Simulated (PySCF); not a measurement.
# BH7SeSi2: electronic excitations at several levels of theory

How much do the electronic excitations of BH7SeSi2 (`B[SiH2][Se][SiH3]`) depend on the level of theory, and what does each level cost?

Computed with PySCF 2.14.0, with density-fitted response routines of our own, on a single molecule in the gas phase. Atoms count from 0, in the outputs and in this text.

## (1) The starting structure

11 atoms, charge 0, multiplicity 1; geometry from: GFN2-xTB. The atoms were then displaced at random by about 0.01 Å, so the start is not that level's minimum.

Bonds of the start (Å): B0–Si1 1.90, Si1–Se2 2.47, Se2–Si3 2.32, B0–H4 1.20, B0–H5 1.18, Si1–H6 1.47, Si1–H7 1.48, Si3–H8 1.46, Si3–H9 1.45, Si3–H10 1.43.

## (2) Geometry optimisation at PBE0-D3(BJ)/def2-SVP

What the job is given:

```
{"job": {"xc": "PBE0", "basis": "def2-SVP", "d3": "d3bj", "grid": 1, "shake": 0.01, "kind": "geom"}, "charge": 0, "multiplicity": 1}
B     -1.567220     0.632670    -0.456260
Si    -1.430850    -0.991880     0.528570
Se     0.194200     0.821470     0.938170
Si     1.976210     0.262820    -0.430130
H     -2.347930     1.469890    -0.102640
H     -1.157140     0.739480    -1.552720
H     -1.897220    -1.273400     1.890280
H     -0.547620    -2.136450     0.215230
H      1.437700    -0.624860    -1.450140
H      2.921740    -0.424290     0.419710
H      2.456240     1.498720    -0.975820
```

Launch:

```
$ OMP_NUM_THREADS=1 python probes_run.py task.json out
```

One launch serves the whole session: the jobs run in the order shown.

Output:

```text
step   0  E = -3008.54208050  max force = 0.026765
step   1  E = -3008.55084081  max force = 0.004779
step   2  E = -3008.55139537  max force = 0.003115
step   3  E = -3008.55155233  max force = 0.001796
step   4  E = -3008.55159936  max force = 0.001386
step   5  E = -3008.55162463  max force = 0.000887
step   6  E = -3008.55163241  max force = 0.000410
optimisation converged
```

It took 35 s on 1 thread of Arm Neoverse V2, shared host; peak memory 0.51 GiB.

Along the way:

```
step  energy from step 0 (eV)  largest force component (eV/Å)
   0                   0.0000                          1.3763
   1                  -0.2384                          0.2457
   2                  -0.2535                          0.1602
   3                  -0.2577                          0.0924
   4                  -0.2590                          0.0713
   5                  -0.2597                          0.0456
   6                  -0.2599                          0.0211
```

Distances of close pairs at the start and the end, largest changes first:

```csv
bond,before (Å),after (Å),change (Å)
Si1–Se2,2.469,2.390,-0.079
B0–Si1,1.905,1.962,+0.058
Si3–H10,1.434,1.490,+0.056
Si3–H9,1.445,1.491,+0.046
Si3–H8,1.455,1.489,+0.033
B0–H5,1.175,1.208,+0.033
B0–Se2,2.254,2.228,-0.027
Si1–H6,1.467,1.492,+0.025
```

The end geometry stands in the next job.

| at the end point | value |
| --- | --- |
| point group (found at 0.08 Å tolerance) | C1 |
| rotational constants (GHz, main isotopes) | 3.750, 1.991, 1.648 |
| dipole moment (D) | 1.97 |

## (3) Excited states and response: B3LYP/def2-SVPD

What the job is given:

```
{"job": {"kind": "uv", "xc": "B3LYP", "basis": "def2-SVPD", "ip": true}, "charge": 0, "multiplicity": 1}
B     -1.499060     0.697568    -0.437285
Si    -1.270803    -0.969434     0.572863
Se     0.174202     0.880207     1.022007
Si     1.848524     0.226356    -0.420746
H     -2.354851     1.455842    -0.046968
H     -1.061230     0.777157    -1.560864
H     -1.970585    -1.282674     1.852306
H     -0.412897    -2.124543     0.174537
H      1.280466    -0.704725    -1.434221
H      2.922978    -0.441397     0.367952
H      2.378296     1.459587    -1.067348
```

Level: TDDFT B3LYP/def2-SVPD, vertical, gas phase, core orbitals frozen in the response.

Output:

```text
coarse grid: 42640 points
cycle   1  E = -3009.1615845004  dE = -8.763e-01  |g| = 3.303e-01  |ddm| = 4.255e+00
cycle   2  E = -3009.1438522802  dE =  1.773e-02  |g| = 3.700e-01  |ddm| = 1.345e+00
cycle   3  E = -3009.1950363013  dE = -5.118e-02  |g| = 6.308e-02  |ddm| = 8.011e-01
cycle   4  E = -3009.1963330467  dE = -1.297e-03  |g| = 1.381e-02  |ddm| = 1.392e-01
cycle   5  E = -3009.1963790329  dE = -4.599e-05  |g| = 4.398e-03  |ddm| = 3.733e-02
cycle   6  E = -3009.1963865320  dE = -7.499e-06  |g| = 1.277e-03  |ddm| = 1.226e-02
final grid: 85744 points
cycle   7  E = -3009.1963425227  dE =  4.686e-07  |g| = 1.882e-03  |ddm| = 7.984e-03
cycle   8  E = -3009.1963410527  dE =  1.470e-06  |g| = 2.913e-03  |ddm| = 8.392e-03
cycle   9  E = -3009.1963435310  dE = -2.478e-06  |g| = 1.025e-04  |ddm| = 5.128e-03
cycle  10  E = -3009.1963435352  dE = -4.130e-09  |g| = 1.615e-05  |ddm| = 2.557e-04
cycle  11  E = -3009.1963435353  dE = -9.322e-11  |g| = 4.253e-06  |ddm| = 4.016e-05
converged SCF energy = -3009.1963435353

Static polarisability (au): isotropic 103.371, principal 90.997 96.410 122.705

Singlet excitations
state   eV       nm        f      main configurations
  1   4.9797    249.0   0.06907   H->L 0.86, H-1->L 0.11
  2   5.4231    228.6   0.01842   H-1->L 0.52, H->L+1 0.42
  3   5.5583    223.1   0.04546   H->L+1 0.55, H-1->L 0.34
  4   5.9145    209.6   0.00653   H-1->L+1 0.85, H->L+2 0.11
  5   6.0040    206.5   0.01289   H->L+2 0.82, H-1->L+1 0.12
  6   6.3045    196.7   0.01646   H-2->L 0.99
  7   6.5106    190.4   0.00914   H->L+3 0.76, H->L+4 0.11
  8   6.6677    185.9   0.04811   H->L+4 0.63, H->L+3 0.12
  9   6.7367    184.0   0.00122   H->L+5 0.59, H-1->L+2 0.13, H->L+4 0.12
 10   6.8566    180.8   0.03802   H-3->L 0.46, H->L+5 0.23, H-1->L+2 0.20

Triplet excitations (Tamm-Dancoff, eV): 4.1655 5.0477 5.2942 5.5014
Vertical ionisation energy (delta-SCF) = 9.2000 eV
Vertical electron affinity (delta-SCF) = -0.2329 eV
```

It took 79 s on 1 thread of Arm Neoverse V2, shared host; peak memory 0.78 GiB.

Frontier orbitals and where they lie:

```
orbital     eV                        atoms
 HOMO−3  -9.24  Si1 20 %, Se2 19 %, B0 18 %
 HOMO−2  -8.59   Se2 31 %, B0 24 %, H5 14 %
 HOMO−1  -7.71   Se2 59 %, B0 14 %, Si1 8 %
   HOMO  -7.13  Si1 31 %, B0 28 %, Se2 24 %
   LUMO  -1.34  Si1 39 %, Se2 27 %, Si3 8 %
 LUMO+1  -0.74   Se2 35 %, Si3 31 %, H8 9 %
 LUMO+2  -0.11  Se2 34 %, B0 21 %, Si1 13 %
```

With each of the 10 states as a Gaussian band of 0.4 eV half-width at 1/e, the curve within the window shown has maxima at 240 nm (ε 3,500), 185 nm (ε 3,900) L/(mol cm). Beyond the last state computed it falls off for lack of states. The curve at chosen wavelengths:

(nm, ε (L/mol/cm)): (173, 1365), (177, 2515), (182, 3666), (186, 3870), (190, 3483), (195, 2707), (199, 2223), (204, 1977), (208, 2057), (212, 2317), (217, 2743), (221, 3041), (225, 3239), (230, 3364), (234, 3418), (238, 3456), (243, 3444), (247, 3331), (251, 3093), (256, 2630), (260, 2177), (265, 1598), (269, 1180), (273, 832), (278, 507), (282, 326)

Ground-state properties from the same run:

```csv
property,computed
dipole moment (D),1.84
polarisability (Å³),15.32
HOMO–LUMO gap (eV),5.79
−ε(HOMO) (eV),7.13
```

## (4) TDDFT and polarisability: PBE0/def2-SVPD

The job, as its differences from that of step 3:

```diff
@@ -1,2 +1,2 @@
-{"job": {"kind": "uv", "xc": "B3LYP", "basis": "def2-SVPD", "ip": true}, "charge": 0, "multiplicity": 1}
+{"job": {"kind": "uv", "xc": "PBE0", "basis": "def2-SVPD", "ip": true}, "charge": 0, "multiplicity": 1}
 B     -1.499060     0.697568    -0.437285
```

With the program's defaults for keys left out, this is: TDDFT PBE0/def2-SVPD, vertical, gas phase, core orbitals frozen in the response.

Output:

```text
coarse grid: 42640 points
cycle   1  E = -3008.5202014971  dE = -8.757e-01  |g| = 2.955e-01  |ddm| = 4.168e+00
cycle   2  E = -3008.5115363046  dE =  8.665e-03  |g| = 3.135e-01  |ddm| = 1.260e+00
cycle   3  E = -3008.5481631622  dE = -3.663e-02  |g| = 4.880e-02  |ddm| = 7.013e-01
cycle   4  E = -3008.5489356563  dE = -7.725e-04  |g| = 1.139e-02  |ddm| = 1.163e-01
cycle   5  E = -3008.5489685433  dE = -3.289e-05  |g| = 3.801e-03  |ddm| = 3.292e-02
cycle   6  E = -3008.5489741180  dE = -5.575e-06  |g| = 8.813e-04  |ddm| = 1.029e-02
final grid: 85744 points
cycle   7  E = -3008.5489101652  dE =  1.041e-07  |g| = 1.204e-03  |ddm| = 5.510e-03
cycle   8  E = -3008.5489097647  dE =  4.005e-07  |g| = 1.707e-03  |ddm| = 5.210e-03
cycle   9  E = -3008.5489105325  dE = -7.677e-07  |g| = 5.242e-05  |ddm| = 3.113e-03
cycle  10  E = -3008.5489105335  dE = -1.070e-09  |g| = 9.990e-06  |ddm| = 1.273e-04
cycle  11  E = -3008.5489105336  dE = -3.092e-11  |g| = 3.723e-06  |ddm| = 2.787e-05
converged SCF energy = -3008.5489105336

Static polarisability (au): isotropic 102.675, principal 90.287 95.797 121.942

Singlet excitations
state   eV       nm        f      main configurations
  1   5.0767    244.2   0.07482   H->L 0.88, H-1->L 0.09
  2   5.5718    222.5   0.01567   H-1->L 0.49, H->L+1 0.45
  3   5.7016    217.5   0.04561   H->L+1 0.51, H-1->L 0.39
  4   6.0442    205.1   0.01219   H-1->L+1 0.61, H->L+2 0.33
  5   6.1140    202.8   0.00982   H->L+2 0.59, H-1->L+1 0.36
  6   6.4446    192.4   0.01672   H-2->L 0.98
  7   6.6456    186.6   0.00562   H->L+3 0.80
  8   6.8254    181.7   0.03967   H->L+4 0.38, H->L+5 0.26, H-1->L+2 0.15
  9   6.9261    179.0   0.00996   H->L+4 0.43, H->L+5 0.28, H-1->L+2 0.10
 10   6.9852    177.5   0.01605   H-3->L 0.68, H->L+5 0.19

Triplet excitations (Tamm-Dancoff, eV): 4.1486 5.1560 5.4004 5.5052
Vertical ionisation energy (delta-SCF) = 9.1915 eV
```

Run time: 66 s. Hardware: 1 thread of Arm Neoverse V2, shared host; peak memory 0.78 GiB.

In short: HOMO -7.34 eV, LUMO -1.15 eV; lowest singlet 5.08 eV.

## (5) TDDFT and polarisability: BHandHLYP/def2-SVPD

The job, as its differences from that of step 4:

```diff
@@ -1,2 +1,2 @@
-{"job": {"kind": "uv", "xc": "PBE0", "basis": "def2-SVPD", "ip": true}, "charge": 0, "multiplicity": 1}
+{"job": {"kind": "uv", "xc": "BHandHLYP", "basis": "def2-SVPD", "ip": true}, "charge": 0, "multiplicity": 1}
 B     -1.499060     0.697568    -0.437285
```

With the program's defaults for keys left out, this is: TDDFT BHandHLYP/def2-SVPD, vertical, gas phase, core orbitals frozen in the response.

Output:

```text
coarse grid: 42640 points
cycle   1  E = -3009.0517518448  dE = -8.671e-01  |g| = 2.631e-01  |ddm| = 3.881e+00
cycle   2  E = -3009.0686243287  dE = -1.687e-02  |g| = 1.691e-01  |ddm| = 1.064e+00
cycle   3  E = -3009.0792176864  dE = -1.059e-02  |g| = 3.857e-02  |ddm| = 4.459e-01
cycle   4  E = -3009.0797454263  dE = -5.277e-04  |g| = 1.290e-02  |ddm| = 1.112e-01
cycle   5  E = -3009.0797825202  dE = -3.709e-05  |g| = 1.941e-03  |ddm| = 2.773e-02
cycle   6  E = -3009.0797837855  dE = -1.265e-06  |g| = 3.757e-04  |ddm| = 5.587e-03
final grid: 85744 points
cycle   7  E = -3009.0797558721  dE = -1.008e-07  |g| = 2.540e-04  |ddm| = 3.914e-03
cycle   8  E = -3009.0797558848  dE = -1.275e-08  |g| = 1.984e-04  |ddm| = 1.124e-03
cycle   9  E = -3009.0797558998  dE = -1.493e-08  |g| = 2.848e-05  |ddm| = 5.230e-04
cycle  10  E = -3009.0797559001  dE = -3.856e-10  |g| = 1.515e-05  |ddm| = 9.931e-05
converged SCF energy = -3009.0797559001

Static polarisability (au): isotropic 100.121, principal 88.440 93.385 118.538

Singlet excitations
state   eV       nm        f      main configurations
  1   5.3440    232.0   0.09845   H->L 0.86, H-1->L 0.08
  2   5.9472    208.5   0.05723   H-1->L 0.74
  3   6.1377    202.0   0.01762   H->L+1 0.80
  4   6.3348    195.7   0.01725   H-1->L+1 0.44, H->L+2 0.27, H->L+3 0.10
  5   6.4253    193.0   0.01535   H-1->L+1 0.44, H->L+2 0.30, H->L+3 0.09
  6   7.0119    176.8   0.03023   H-2->L 0.69, H->L+3 0.11
  7   7.0524    175.8   0.02673   H->L+4 0.44, H->L+2 0.13, H->L+5 0.10
  8   7.1712    172.9   0.04435   H-2->L 0.22, H->L+3 0.20, H->L+5 0.16
  9   7.3391    168.9   0.01288   H->L+3 0.34, H->L+5 0.29, H->L+2 0.15
 10   7.4111    167.3   0.15762   H-1->L+2 0.41, H->L+4 0.13, H-1->L+3 0.10

Triplet excitations (Tamm-Dancoff, eV): 4.3738 5.4546 5.7676 5.8989
Vertical ionisation energy (delta-SCF) = 9.1562 eV
```

Run time: 47 s. Hardware: 1 thread of Arm Neoverse V2, shared host; peak memory 0.78 GiB.

In short: HOMO -8.22 eV, LUMO -0.32 eV; lowest singlet 5.34 eV.

## (6) Excited states and response: CAM-B3LYP/def2-SVPD

The job, as its differences from that of step 5:

```diff
@@ -1,2 +1,2 @@
-{"job": {"kind": "uv", "xc": "BHandHLYP", "basis": "def2-SVPD", "ip": true}, "charge": 0, "multiplicity": 1}
+{"job": {"kind": "uv", "xc": "CAM-B3LYP", "basis": "def2-SVPD", "ip": true}, "charge": 0, "multiplicity": 1}
 B     -1.499060     0.697568    -0.437285
```

With the program's defaults for keys left out, this is: TDDFT CAM-B3LYP/def2-SVPD, vertical, gas phase, core orbitals frozen in the response.

Output:

```text
coarse grid: 42640 points
cycle   1  E = -3009.1864237669  dE = -8.561e-01  |g| = 2.918e-01  |ddm| = 4.058e+00
cycle   2  E = -3009.2032949710  dE = -1.687e-02  |g| = 1.891e-01  |ddm| = 1.050e+00
cycle   3  E = -3009.2148662857  dE = -1.157e-02  |g| = 3.307e-02  |ddm| = 4.394e-01
cycle   4  E = -3009.2152569533  dE = -3.907e-04  |g| = 1.380e-02  |ddm| = 1.009e-01
cycle   5  E = -3009.2153045036  dE = -4.755e-05  |g| = 2.245e-03  |ddm| = 3.163e-02
cycle   6  E = -3009.2153062246  dE = -1.721e-06  |g| = 4.043e-04  |ddm| = 6.140e-03
final grid: 85744 points
cycle   7  E = -3009.2152620336  dE = -1.349e-07  |g| = 2.462e-04  |ddm| = 3.931e-03
cycle   8  E = -3009.2152620508  dE = -1.719e-08  |g| = 1.750e-04  |ddm| = 1.091e-03
cycle   9  E = -3009.2152620626  dE = -1.173e-08  |g| = 3.178e-05  |ddm| = 4.755e-04
cycle  10  E = -3009.2152620632  dE = -5.957e-10  |g| = 1.830e-05  |ddm| = 1.265e-04
converged SCF energy = -3009.2152620632

Static polarisability (au): isotropic 101.789, principal 89.876 95.080 120.412

Singlet excitations
state   eV       nm        f      main configurations
  1   5.2031    238.3   0.08369   H->L 0.85, H-1->L 0.09
  2   5.7985    213.8   0.05190   H-1->L 0.74, H->L 0.08
  3   5.9855    207.1   0.01721   H->L+1 0.78, H-1->L 0.09
  4   6.1769    200.7   0.01234   H-1->L+1 0.55, H->L+2 0.19
  5   6.2695    197.8   0.01389   H->L+2 0.39, H-1->L+1 0.32, H->L+3 0.10
  6   6.7983    182.4   0.02925   H-2->L 0.87
  7   6.9271    179.0   0.02471   H->L+4 0.45, H->L+2 0.12, H->L+5 0.08
  8   7.0261    176.5   0.03471   H->L+3 0.26, H->L+5 0.18, H->L+9 0.08
  9   7.2395    171.3   0.11193   H-1->L+2 0.36, H->L+4 0.16, H->L+3 0.12
 10   7.2553    170.9   0.01315   H->L+5 0.34, H->L+3 0.19, H-3->L 0.14

Triplet excitations (Tamm-Dancoff, eV): 4.2972 5.3271 5.6485 5.7513
Vertical ionisation energy (delta-SCF) = 9.2513 eV
Vertical electron affinity (delta-SCF) = -0.3872 eV
```

It took 74 s on 1 thread of Arm Neoverse V2, shared host; peak memory 0.87 GiB.

Key values: HOMO -8.53 eV, LUMO -0.20 eV; lowest singlet 5.20 eV.

## (7) TDDFT and polarisability: wB97X-D/def2-SVPD

The job, as its differences from that of step 6:

```diff
@@ -1,2 +1,2 @@
-{"job": {"kind": "uv", "xc": "CAM-B3LYP", "basis": "def2-SVPD", "ip": true}, "charge": 0, "multiplicity": 1}
+{"job": {"kind": "uv", "xc": "wB97X-D", "basis": "def2-SVPD", "ip": true}, "charge": 0, "multiplicity": 1}
 B     -1.499060     0.697568    -0.437285
```

Method: TDDFT wB97X-D/def2-SVPD, vertical, gas phase, core orbitals frozen in the response.

Output:

```text
coarse grid: 42640 points
cycle   1  E = -3009.1327747155  dE = -8.622e-01  |g| = 2.788e-01  |ddm| = 3.905e+00
cycle   2  E = -3009.1537724196  dE = -2.100e-02  |g| = 1.530e-01  |ddm| = 1.032e+00
cycle   3  E = -3009.1613665877  dE = -7.594e-03  |g| = 2.577e-02  |ddm| = 3.777e-01
cycle   4  E = -3009.1616605847  dE = -2.940e-04  |g| = 1.090e-02  |ddm| = 1.129e-01
cycle   5  E = -3009.1616921228  dE = -3.154e-05  |g| = 2.456e-03  |ddm| = 3.038e-02
cycle   6  E = -3009.1616941049  dE = -1.982e-06  |g| = 5.620e-04  |ddm| = 7.618e-03
final grid: 85744 points
cycle   7  E = -3009.1613626364  dE = -1.874e-06  |g| = 5.558e-04  |ddm| = 8.991e-03
cycle   8  E = -3009.1613627637  dE = -1.274e-07  |g| = 3.345e-04  |ddm| = 2.670e-03
cycle   9  E = -3009.1613627949  dE = -3.122e-08  |g| = 9.670e-05  |ddm| = 6.305e-04
cycle  10  E = -3009.1613628004  dE = -5.426e-09  |g| = 2.996e-05  |ddm| = 3.712e-04
cycle  11  E = -3009.1613628009  dE = -5.411e-10  |g| = 8.294e-06  |ddm| = 1.314e-04
converged SCF energy = -3009.1613628009

Static polarisability (au): isotropic 101.906, principal 90.050 95.203 120.464

Singlet excitations
state   eV       nm        f      main configurations
  1   5.2376    236.7   0.08653   H->L 0.86
  2   5.8576    211.7   0.05308   H-1->L 0.77
  3   6.0554    204.7   0.01640   H->L+1 0.80
  4   6.2401    198.7   0.01762   H-1->L+1 0.41, H->L+2 0.33, H->L+3 0.09
  5   6.3309    195.8   0.01225   H-1->L+1 0.47, H->L+2 0.31
  6   6.8277    181.6   0.02611   H-2->L 0.90
  7   7.0018    177.1   0.01361   H->L+4 0.37, H->L+9 0.13, H->L+3 0.12
  8   7.1065    174.5   0.04483   H-1->L+2 0.21, H->L+3 0.15, H-3->L 0.13
  9   7.2742    170.4   0.01187   H-3->L 0.60, H-4->L 0.13
 10   7.3287    169.2   0.12184   H-1->L+2 0.29, H->L+4 0.23, H->L+7 0.10

Triplet excitations (Tamm-Dancoff, eV): 4.3890 5.4142 5.7151 5.8287
Vertical ionisation energy (delta-SCF) = 9.2232 eV
```

It took 54 s on 1 thread of Arm Neoverse V2, shared host; peak memory 0.82 GiB.

In short: HOMO -9.09 eV, LUMO 0.50 eV; lowest singlet 5.24 eV.

## (8) TDDFT and polarisability: LC-wPBE/def2-SVPD

The job, as its differences from that of step 7:

```diff
@@ -1,2 +1,2 @@
-{"job": {"kind": "uv", "xc": "wB97X-D", "basis": "def2-SVPD", "ip": true}, "charge": 0, "multiplicity": 1}
+{"job": {"kind": "uv", "xc": "LC-wPBE", "basis": "def2-SVPD", "ip": true}, "charge": 0, "multiplicity": 1}
 B     -1.499060     0.697568    -0.437285
```

Level: TDDFT LC-wPBE/def2-SVPD, vertical, gas phase, core orbitals frozen in the response.

Output:

```text
coarse grid: 42640 points
cycle   1  E = -3008.5427279723  dE = -8.343e-01  |g| = 3.245e-01  |ddm| = 4.031e+00
cycle   2  E = -3008.5744740408  dE = -3.175e-02  |g| = 1.542e-01  |ddm| = 1.017e+00
cycle   3  E = -3008.5803016027  dE = -5.828e-03  |g| = 2.885e-02  |ddm| = 3.395e-01
cycle   4  E = -3008.5807346344  dE = -4.330e-04  |g| = 6.620e-03  |ddm| = 1.400e-01
cycle   5  E = -3008.5807545406  dE = -1.991e-05  |g| = 2.527e-03  |ddm| = 2.742e-02
cycle   6  E = -3008.5807568143  dE = -2.274e-06  |g| = 8.046e-04  |ddm| = 7.736e-03
final grid: 85744 points
cycle   7  E = -3008.5806385275  dE = -3.349e-07  |g| = 5.893e-04  |ddm| = 4.058e-03
cycle   8  E = -3008.5806385953  dE = -6.774e-08  |g| = 4.911e-04  |ddm| = 1.944e-03
cycle   9  E = -3008.5806386316  dE = -3.630e-08  |g| = 6.413e-05  |ddm| = 7.174e-04
cycle  10  E = -3008.5806386365  dE = -4.933e-09  |g| = 2.565e-05  |ddm| = 4.518e-04
cycle  11  E = -3008.5806386369  dE = -4.111e-10  |g| = 2.710e-06  |ddm| = 1.232e-04
converged SCF energy = -3008.5806386369

Static polarisability (au): isotropic 99.542, principal 87.944 93.039 117.641

Singlet excitations
state   eV       nm        f      main configurations
  1   5.4682    226.7   0.09962   H->L 0.82
  2   6.2082    199.7   0.05758   H-1->L 0.68, H-1->L+1 0.10
  3   6.4629    191.8   0.02348   H->L+3 0.27, H-1->L+1 0.17, H->L+2 0.15
  4   6.4711    191.6   0.01435   H->L+1 0.66
  5   6.6286    187.0   0.01303   H-1->L+1 0.55, H-1->L 0.08
  6   7.2643    170.7   0.03724   H-2->L 0.59, H-3->L 0.11
  7   7.2892    170.1   0.01668   H->L+9 0.30, H->L+4 0.14, H->L+6 0.12
  8   7.4701    166.0   0.08479   H-2->L 0.19, H-1->L+3 0.13, H-1->L+2 0.11
  9   7.6264    162.6   0.00351   H-3->L 0.46, H-4->L 0.13
 10   7.7147    160.7   0.14881   H->L+4 0.26, H-1->L+3 0.17, H->L+3 0.08

Triplet excitations (Tamm-Dancoff, eV): 4.3726 5.6074 5.7934 6.1111
Vertical ionisation energy (delta-SCF) = 9.3147 eV
```

Wall time 72 s (1 thread of Arm Neoverse V2, shared host); peak memory 0.85 GiB.

In short: HOMO -9.80 eV, LUMO 0.84 eV; lowest singlet 5.47 eV.

## (9) Excited states and response: PBE0/6-31G*

The job, as its differences from that of step 8:

```diff
@@ -1,2 +1,2 @@
-{"job": {"kind": "uv", "xc": "LC-wPBE", "basis": "def2-SVPD", "ip": true}, "charge": 0, "multiplicity": 1}
+{"job": {"kind": "uv", "xc": "PBE0", "basis": "6-31G*"}, "charge": 0, "multiplicity": 1}
 B     -1.499060     0.697568    -0.437285
```

Method: TDDFT PBE0/6-31G*, vertical, gas phase, core orbitals frozen in the response.

Output:

```text
coarse grid: 42640 points
cycle   1  E = -3008.6701557394  dE = -8.457e-01  |g| = 2.864e-01  |ddm| = 2.911e+00
cycle   2  E = -3008.6635808750  dE =  6.575e-03  |g| = 3.021e-01  |ddm| = 8.375e-01
cycle   3  E = -3008.6987845655  dE = -3.520e-02  |g| = 4.234e-02  |ddm| = 4.770e-01
cycle   4  E = -3008.6992566277  dE = -4.721e-04  |g| = 1.028e-02  |ddm| = 5.743e-02
cycle   5  E = -3008.6992757131  dE = -1.909e-05  |g| = 2.362e-03  |ddm| = 1.481e-02
cycle   6  E = -3008.6992775865  dE = -1.873e-06  |g| = 3.283e-04  |ddm| = 4.240e-03
final grid: 85744 points
cycle   7  E = -3008.6992399130  dE = -3.772e-08  |g| = 3.242e-04  |ddm| = 1.633e-03
cycle   8  E = -3008.6992399017  dE =  1.132e-08  |g| = 3.715e-04  |ddm| = 1.024e-03
cycle   9  E = -3008.6992399459  dE = -4.417e-08  |g| = 3.648e-05  |ddm| = 5.861e-04
cycle  10  E = -3008.6992399464  dE = -4.816e-10  |g| = 6.767e-06  |ddm| = 6.843e-05
converged SCF energy = -3008.6992399464

Static polarisability (au): isotropic 87.187, principal 74.444 80.809 106.308

Singlet excitations
state   eV       nm        f      main configurations
  1   5.1185    242.2   0.08035   H->L 0.87, H-1->L 0.10
  2   5.6134    220.9   0.01844   H-1->L 0.50, H->L+1 0.44
  3   5.7848    214.3   0.07228   H->L+1 0.53, H-1->L 0.36
  4   6.1175    202.7   0.00314   H-1->L+1 0.96
  5   6.3929    193.9   0.02304   H->L+2 0.90
  6   6.4931    190.9   0.01690   H-2->L 0.98
  7   7.0524    175.8   0.00646   H-3->L 0.85, H-1->L+2 0.08
  8   7.2050    172.1   0.03445   H->L+3 0.67, H-2->L+1 0.16
  9   7.2806    170.3   0.03249   H-1->L+2 0.32, H-4->L 0.31, H-2->L+1 0.21
 10   7.4034    167.5   0.05258   H-2->L+1 0.51, H->L+3 0.21

Triplet excitations (Tamm-Dancoff, eV): 4.1304 5.1758 5.4386 5.6970
```

Run time: 7.6 s. Hardware: 1 thread of Arm Neoverse V2, shared host; peak memory 0.53 GiB.

In short: HOMO -7.24 eV, LUMO -1.02 eV; lowest singlet 5.12 eV.

[end of part 1 of 2]
